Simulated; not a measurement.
**CdH2O2: one candidate structure**

Where does CdH2O2 go from the start given, LaB2C2 type (P4/mbm, No. 127)?

Method: DFT PBE, scalar-relativistic, plane waves, PAW.

3 further runs of the same task are left out: 3 set aside as unsound or not needed. Runs told in other sessions of the task aren't counted.

## (1) Starting point

It takes space group P4/mbm (No. 127, tetragonal). Conventional cell: a = 5.096 Å, b = 5.096 Å, c = 3.734 Å, α = 90.00°, β = 90.00°, γ = 90.00°. Around Cd (site symmetry 4/m) lie 8 O at 2.67 Å and 8 H at 2.72 Å. H (site symmetry m2m) has 3 O at 1.45 to 1.53 Å in its first shell of neighbours. Around O (site symmetry m2m) lie 3 H at 1.45 to 1.53 Å.

As a file:

```
Cd H O
1.0
     5.09584    0.00000    0.00000
     0.00000    5.09584    0.00000
     0.00000    0.00000    3.73434
Cd H O
2 4 4
Direct
  0.00000 0.00000 0.00000
  0.50000 0.50000 0.00000
  0.36130 0.86130 0.50000
  0.13870 0.36130 0.50000
  0.63870 0.13870 0.50000
  0.86130 0.63870 0.50000
  0.16010 0.66010 0.50000
  0.33990 0.16010 0.50000
  0.83990 0.33990 0.50000
  0.66010 0.83990 0.50000
```

## (2) Quick check of gap, pressure and forces

File input.yaml:

```yaml
crystal:
  lattice:
    - [5.0958416137, 0.0, 0.0]
    - [0.0, 5.0958416137, 0.0]
    - [0.0, 0.0, 3.7343406509]
  atoms:
    - { symbol: Cd, position: [0.0, 0.0, 0.0] }
    - { symbol: Cd, position: [0.5, 0.5, 0.0] }
    - { symbol: H, position: [0.3613, 0.8613, 0.5] }
    - { symbol: H, position: [0.1387, 0.3613, 0.5] }
    - { symbol: H, position: [0.6387, 0.1387, 0.5] }
    - { symbol: H, position: [0.8613, 0.6387, 0.5] }
    - { symbol: O, position: [0.1601, 0.6601, 0.5] }
    - { symbol: O, position: [0.3399, 0.1601, 0.5] }
    - { symbol: O, position: [0.8399, 0.3399, 0.5] }
    - { symbol: O, position: [0.6601, 0.8399, 0.5] }
basis:
  ecutwfc: 420
kpoints:
  mp_grid: { grid: [4, 4, 6] }
hamiltonian:
  xc: pbe
scf:
  occupations: { method: gaussian, width: 0.1 }
  lower_state_search: "off"
output:
  forces: true
  stress: true
  eigenvalues: true
```

Launch:

```bash
$ dft run input.yaml --threads 1 --pin off --max-ram 2560MiB --backend cpu --events-out ev --progress --plain --runs-dir out
```

Log, cut to the lines that bear on the results:

```text
Warning: RAYON_NUM_THREADS=1 ignored (pool sized by the plan → 1); use --threads N
[...]
Pseudopotentials: kind: paw
Pseudopotential: Cd, paw, valence charge 20, recommended cutoff 420 eV (normal), Cd.paw
Pseudopotential: H, paw, valence charge 1, recommended cutoff 420 eV (normal), H.paw
Pseudopotential: O, paw, valence charge 6, recommended cutoff 420 eV (normal), O.paw
Functional definition: PBE
[...]
Crystal: 10 atoms, lattice volume = 96.972 Å³
Basis set: ecut = 420 eV, 1925 PW (Γ), exchange–correlation on 72×72×50 points (8 copies of the dense FFT grid, shifted against one another)
Bands: 44, of which v1, the nominal top of the filled ones, is band 34 counted from 1 (33 counted from 0)
Symmetry: 16 space group operations
[...]
Entropy (-TS):   -0.003547 eV (-0.355 meV/atom)
Fermi energy:    7.530699 eV
[...]
--- Forces (eV/Å), atoms counted from 1 ---
  atom   1  Cd     0.00000000     0.00000000     0.00000000
  atom   2  Cd     0.00000000    -0.00000000     0.00000000
  atom   3  H     -0.37268070    -0.37268070     0.00000000
  atom   4  H      0.37268070    -0.37268070     0.00000000
  atom   5  H      0.37268070     0.37268070     0.00000000
  atom   6  H     -0.37268070     0.37268070     0.00000000
  atom   7  O      1.38275637     1.38275637     0.00000000
  atom   8  O     -1.38275637     1.38275637     0.00000000
[...]
--- Stress (GPa, compression-positive) ---
      -10.648471       0.000000       0.000000
        0.000000     -10.648471       0.000000
        0.000000       0.000000     -20.671977
  P = ⅓ Tr σ = -13.9896 GPa (-139.896 kbar)
--- Band table (eV; the first three rows and the last of 24) ---
[...]
```

It took 6 s on 1 thread of Arm Neoverse V1, shared host; peak memory 0.37 GiB.

Read-out: pressure -14.0 GPa, largest force 1.96 eV/Å, gap on this mesh none (metal). With stress or forces this large, a rough relaxation on a coarse mesh goes ahead of the careful one.

(Continued in part 2 of 3.)
